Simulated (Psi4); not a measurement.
**GaSiH4OF (SMILES [F][GaH][O][SiH3]) at M06-2X/6-31G(d) (spherical functions)**

Aim: the vertical ionisation energy of GaSiH4OF at M06-2X/6-31G* (spherical functions), from 2 runs. 

Program for the calculation: Psi4 1.11.

1 further run of the same task is left out (set aside as unsound or not needed).

## Step 1: The molecule

GaSiH4OF: 8 atoms, total charge 0, spin state singlet. SMILES: `[F][GaH][O][SiH3]`. The coordinates come from a PBE0-D4/def2-TZVP relaxation. This is one conformer, not always the lowest.

Bond lengths: F1–Ga2 1.751 Å, Ga2–O3 1.763 Å, O3–Si4 1.639 Å, Ga2–H5 1.537 Å, Si4–H6 1.485 Å, Si4–H7 1.487 Å, Si4–H8 1.487 Å. Angles: F1–Ga2–O3 113.0°, Ga2–O3–Si4 138.2°, F1–Ga2–H5 121.9°, O3–Ga2–H5 125.1°, O3–Si4–H6 108.0°, O3–Si4–H7 111.0°, O3–Si4–H8 111.0°, H6–Si4–H7 109.1°, H6–Si4–H8 109.1°, H7–Si4–H8 108.7°.

## Step 2: Energy and gradient at M06-2X/6-31G(d) (spherical functions)

fgah4osi.json reads:

```json
{
  "schema_name": "qcschema_input",
  "schema_version": 1,
  "molecule": {
    "schema_name": "qcschema_molecule",
    "schema_version": 2,
    "symbols": ["F", "Ga", "O", "Si", "H", "H", "H", "H"],
    "geometry": [1.61968426, 2.78167686, 3.48881237, 2.50180842, 2.30584382, 0.33542639, 0.60886976, 0.04686521, -1.21698362, -1.80053105, -1.78730297, -0.56521708, 4.7112762, 3.74959458, -0.87513217, -2.43302239, -3.2450377, -2.87843083, -1.16898458, -3.5797082, 1.50592275, -4.03891165, -0.27174262, 0.2056022],
    "molecular_charge": 0,
    "molecular_multiplicity": 1,
    "fix_symmetry": "c1"
  },
  "driver": "gradient",
  "model": {
    "method": "m06-2x",
    "basis": "6-31G*"
  },
  "keywords": {
    "reference": "rks",
    "puream": true,
    "e_convergence": 1e-09,
    "d_convergence": 1e-08,
    "scf_type": "pk",
    "dft_radial_points": 99,
    "dft_spherical_points": 590
  }
}
```

The run is started by

```bash
$ psi4 --qcschema fgah4osi.json -n 1 --memory 2200MB
```

stdout:

```text
[...]
  Running in c1 symmetry.
[...]
  Nuclear repulsion =  350.543607697449147
[...]
  Multiplicity = 1
[...]
  Nalpha       = 33
  Nbeta        = 33
[...]
    Number of basis functions: 86
[...]
   @RKS iter   1: -2389.86883804443096   -2.56557e+00   3.27866e-02 DIIS/ADIIS
[...]
   @RKS iter  12: -2391.50805506124152   -1.59162e-11   9.22660e-09 DIIS
[...]
    Orbital Energies [Eh]
    ---------------------
    Doubly Occupied:
       1A   -374.755954     2A    -67.016588     3A    -46.672135
       4A    -41.434446     5A    -41.430218     6A    -41.430048
       7A    -25.204099     8A    -19.639490     9A     -5.811930
      10A     -5.562678    11A     -4.089121    12A     -4.080201
      13A     -4.079394    14A     -3.871442    15A     -3.869855
      16A     -3.869807    17A     -1.265916    18A     -1.110109
      19A     -1.031822    20A     -1.029772    21A     -1.029290
      22A     -1.024014    23A     -1.006838    24A     -0.625163
      25A     -0.548109    26A     -0.492952    27A     -0.483296
      28A     -0.474832    29A     -0.450696    30A     -0.446321
      31A     -0.420580    32A     -0.371539    33A     -0.369889
[...]
  @RKS Final Energy: -2391.50805506124152
   => Energetics <=
    Nuclear Repulsion Energy =            350.5436076974491471
    One-Electron Energy =               -4029.9128201366415851
    Two-Electron Energy =                1343.0835946662821243
    DFT Exchange-Correlation Energy =     -55.2224372883313492
    Empirical Dispersion Energy =           0.0000000000000000
    VV10 Nonlocal Energy =                  0.0000000000000000
    Total Energy =                      -2391.5080550612415209
[...]
 Multipole Moments:
 ------------------------------------------------------------------------------------
     Multipole            Electronic (a.u.)      Nuclear  (a.u.)        Total (a.u.)
 ------------------------------------------------------------------------------------
 L = 1.  Multiply by 2.5417464519 to convert [e a0] to [Debye]
 Dipole X            :          9.0316524           -8.6385001            0.3931523
 Dipole Y            :          8.9207375           -8.7550531            0.1656844
 Dipole Z            :          2.7250062           -3.1736654           -0.4486592
 Magnitude           :                                                    0.6191244
[...]
  -Total Gradient:
     Atom            X                  Y                   Z
    ------   -----------------  -----------------  -----------------
       1        0.000240222587     0.000039278054    -0.000406584608
       2        0.000134876149    -0.002662797674    -0.007104714994
       3       -0.002536475834     0.000667660898     0.007275170641
       4        0.007080370593     0.005344490188    -0.002002470644
       5       -0.004700317532    -0.003060731225     0.002617561048
       6        0.000251585056    -0.000472996243    -0.001774798593
       7        0.000743106606    -0.000813601513     0.001052243883
       8       -0.000963820768     0.001150876057     0.000277662761
[...]
```

The result, in JSON:

```text
{
 "driver": "gradient",
 "model": {
  "method": "m06-2x",
  "basis": "6-31G*"
 },
 "success": true,
 "return_result": [0.00024022258742723533, 3.9278054323889366e-05, -0.0004065846083827693, 0.00013487614854297038, -0.002662797673609843, -0.0071047149935990605, -0.0025364758342187183, 0.0006676608984371377, 0.007275170640791959, 0.007080370593300699, 0.0053444901879054485, -0.002002470643803954, -0.004700317531769013, -0.0030607312247203505, 0.0026175610484911876, 0.0002515850564773908, -0.00047299624271444213, -0.001774798593498203, 0.000743106606287517, -0.000813601512769789, 0.0010522438825806488, -0.0009638207676119365, 0.0011508760565744833, 0.00027766276136771337],
 "properties": {
  "calcinfo_nbasis": 86,
  "calcinfo_nmo": 86,
  "calcinfo_nalpha": 33,
  "calcinfo_nbeta": 33,
  "calcinfo_natom": 8,
  "nuclear_repulsion_energy": 350.54360769744915,
  "return_energy": -2391.5080550612415,
  "return_gradient": [0.00024022258742723533, 3.9278054323889366e-05, -0.0004065846083827693, 0.00013487614854297038, -0.002662797673609843, -0.0071047149935990605, -0.0025364758342187183, 0.0006676608984371377, 0.007275170640791959, 0.007080370593300699, 0.0053444901879054485, -0.002002470643803954, -0.004700317531769013, -0.0030607312247203505, 0.0026175610484911876, 0.0002515850564773908, -0.00047299624271444213, -0.001774798593498203, 0.000743106606287517, -0.000813601512769789, 0.0010522438825806488, -0.0009638207676119365, 0.0011508760565744833, 0.00027766276136771337],
  "scf_one_electron_energy": -4029.9128201366416,
  "scf_two_electron_energy": 1343.0835946662821,
  "scf_xc_energy": -55.22243728833135,
  "scf_dipole_moment": [0.3931522645279575, 0.16568436175022683, -0.4486591670933775],
  "scf_total_energy": -2391.5080550612415,
  "scf_total_gradient": [0.00024022258742723533, 3.9278054323889366e-05, -0.0004065846083827693, 0.00013487614854297038, -0.002662797673609843, -0.0071047149935990605, -0.0025364758342187183, 0.0006676608984371377, 0.007275170640791959, 0.007080370593300699, 0.0053444901879054485, -0.002002470643803954, -0.004700317531769013, -0.0030607312247203505, 0.0026175610484911876, 0.0002515850564773908, -0.00047299624271444213, -0.001774798593498203, 0.000743106606287517, -0.000813601512769789, 0.0010522438825806488, -0.0009638207676119365, 0.0011508760565744833, 0.00027766276136771337],
  "scf_iterations": 12
 }
}
```

Wall time 56 s (1 thread of Intel Xeon Platinum 8259CL at 2.50GHz (Skylake/Cascade Lake), shared host); peak memory 1.3 GiB.

## Step 3: The doublet cation at the same level

fgah4osi.xyz reads:

```xyz
8
FGaH4OSi
F      0.857100     1.472000     1.846200
Ga     1.323900     1.220200     0.177500
O      0.322200     0.024800    -0.644000
Si    -0.952800    -0.945800    -0.299100
H      2.493100     1.984200    -0.463100
H     -1.287500    -1.717200    -1.523200
H     -0.618600    -1.894300     0.796900
H     -2.137300    -0.143800     0.108800
```

job.py reads:

```python
import psi4

psi4.set_memory('2200 MB')
psi4.set_num_threads(1)
psi4.core.set_output_file('psi4.out', False)

with open('fgah4osi.xyz') as f:
    atoms = ''.join(f.readlines()[2:])
geom = psi4.geometry('1 2\n' + atoms + 'symmetry c1')

options = {'basis': '6-31G*', 'reference': 'uks', 'puream': True, 'e_convergence': 1e-09, 'd_convergence': 1e-08, 'scf_type': 'pk', 'dft_radial_points': 99, 'dft_spherical_points': 590, 'maxiter': 100}
psi4.set_options(options)

energy_value, wavefunction = psi4.gradient('m06-2x', molecule=geom, return_wfn=True)
psi4.oeprop(wavefunction, 'DIPOLE', 'WIBERG_LOWDIN_INDICES', 'MULLIKEN_CHARGES')
print('gradient / Eh bohr^-1')
print(energy_value.np.round(6))
print(f'energy = {wavefunction.energy():.10f} Eh')
for k, v in sorted(psi4.core.scalar_variables().items()):
    print(f'{k:45s} {v:18.10f}')
```

The run is started by

```bash
$ python job.py
```

psi4.out:

```text
[...]
  Running in c1 symmetry.
[...]
  Nuclear repulsion =  350.543607574192208
[...]
  Multiplicity = 2
[...]
  Nalpha       = 33
  Nbeta        = 32
[...]
    Number of basis functions: 86
[...]
   @UKS iter   1: -2389.43892519215842   -2.13566e+00   3.27809e-02 DIIS/ADIIS
[...]
   @UKS iter  40: -2391.09327457901554   -3.77440e-11   4.12032e-09 DIIS
[...]
   @S^2 Observed:                7.639327406E-01
[...]
  @UKS Final Energy: -2391.09327457901554
   => Energetics <=
    Nuclear Repulsion Energy =            350.5436075741922082
    One-Electron Energy =               -4015.2328653543418113
    Two-Electron Energy =                1328.6414289324902711
    DFT Exchange-Correlation Energy =     -55.0454457313557555
    Empirical Dispersion Energy =           0.0000000000000000
    VV10 Nonlocal Energy =                  0.0000000000000000
    Total Energy =                      -2391.0932745790150875
[...]
  -Total Gradient:
     Atom            X                  Y                   Z
    ------   -----------------  -----------------  -----------------
       1        0.004858207183     0.009636887995     0.012703140936
       2       -0.042954201097    -0.054857651309    -0.041114155144
       3        0.032462290025     0.037699819332     0.013168752435
       4        0.013287919512     0.016998674506     0.049297455031
       5       -0.001276269469     0.001004089746     0.005316446273
       6       -0.003158296660    -0.002467606104    -0.007357098660
       7       -0.005573873068     0.001301474122    -0.018166851367
       8        0.002626405858    -0.009128520832    -0.013939094234
[...]
 Multipole Moments:
 ------------------------------------------------------------------------------------
     Multipole            Electronic (a.u.)      Nuclear  (a.u.)        Total (a.u.)
 ------------------------------------------------------------------------------------
 L = 1.  Multiply by 2.5417464519 to convert [e a0] to [Debye]
 Dipole X            :          7.1746351           -8.6385001           -1.4638650
 Dipole Y            :          7.0285160           -8.7550531           -1.7265372
 Dipole Z            :          2.2266418           -3.1736654           -0.9470236
 Magnitude           :                                                    2.4537084
[...]
  Mulliken Charges: (a.u.)
   Center  Symbol    Alpha    Beta     Spin     Total
       1     F     4.72422  4.71679  0.00743 -0.44101
       2    GA    15.04237 15.04610 -0.00374  0.91153
       3     O     4.52476  3.99784  0.52693 -0.52260
       4    SI     6.64617  6.68790 -0.04173  0.66593
       5     H     0.42173  0.42458 -0.00286  0.15369
       6     H     0.49088  0.49269 -0.00182  0.01643
       7     H     0.58364  0.29669  0.28695  0.11967
       8     H     0.56623  0.33740  0.22883  0.09637
   Total alpha = 33.00000, Total beta = 32.00000, Total charge =  1.00000
[...]
```

Standard output:

```text
gradient / Eh bohr^-1
[[ 0.004858  0.009637  0.012703]
 [-0.042954 -0.054858 -0.041114]
 [ 0.032462  0.0377    0.013169]
 [ 0.013288  0.016999  0.049297]
 [-0.001276  0.001004  0.005316]
 [-0.003158 -0.002468 -0.007357]
 [-0.005574  0.001301 -0.018167]
 [ 0.002626 -0.009129 -0.013939]]
energy = -2391.0932745790 Eh
CURRENT ENERGY                                  -2391.0932745790
CURRENT REFERENCE ENERGY                        -2391.0932745790
DD SOLVATION ENERGY                                 0.0000000000
DFT FUNCTIONAL TOTAL ENERGY                     -2391.0932745790
DFT TOTAL ENERGY                                -2391.0932745790
DFT VV10 ENERGY                                     0.0000000000
DFT XC ENERGY                                     -55.0454457314
GRID ELECTRONS ALPHA                               33.0000002168
GRID ELECTRONS BETA                                31.9999999676
GRID ELECTRONS TOTAL                               65.0000001844
NUCLEAR REPULSION ENERGY                          350.5436075742
ONE-ELECTRON ENERGY                             -4015.2328653543
PCM POLARIZATION ENERGY                             0.0000000000
PE ENERGY                                           0.0000000000
SCF ITERATION ENERGY                            -2391.0932745790
SCF ITERATIONS                                     40.0000000000
SCF TOTAL ENERGY                                -2391.0932745790
TWO-ELECTRON ENERGY                              1328.6414289325
XC GRID RADIAL POINTS                              99.0000000000
XC GRID SPHERICAL POINTS                          590.0000000000
XC GRID TOTAL POINTS                           446385.0000000000
```

It took 3.4 min on 1 thread of Intel Xeon Platinum 8259CL at 2.50GHz (Skylake/Cascade Lake), shared host; peak memory 1.3 GiB.

## Step 4: Summary of results

At M06-2X/6-31G* (spherical functions):

| quantity | value |
| --- | --- |
| singlet GaSiH4OF: total energy | -2391.50806 Eh |
| singlet GaSiH4OF: dipole moment | 1.57 D |
| singlet GaSiH4OF: HOMO energy | -10.07 eV |
| singlet GaSiH4OF: LUMO energy | -0.63 eV |
| singlet GaSiH4OF: HOMO–LUMO gap | 9.43 eV |
| singlet GaSiH4OF: largest force on an atom | 0.468 eV/Å |
| doublet cation: total energy | -2391.09327 Eh |
| doublet cation: HOMO energy (highest over α and β) | -16.19 eV |
| doublet cation: LUMO energy (lowest over α and β) | -12.55 eV |
| doublet cation: ⟨S²⟩ | 0.764 |
| doublet cation: largest force on an atom | 4.160 eV/Å |
| vertical ionisation energy (to the doublet cation) | 11.287 eV |

The vertical ionisation energy comes to 11.29 eV (260 kcal/mol). The largest force (singlet GaSiH4OF) is 0.47 eV/Å: the shape isn't a stationary point for this species at this level. −ε(HOMO) before ionisation, 10.07 eV, is 1.22 eV below this ionisation energy.
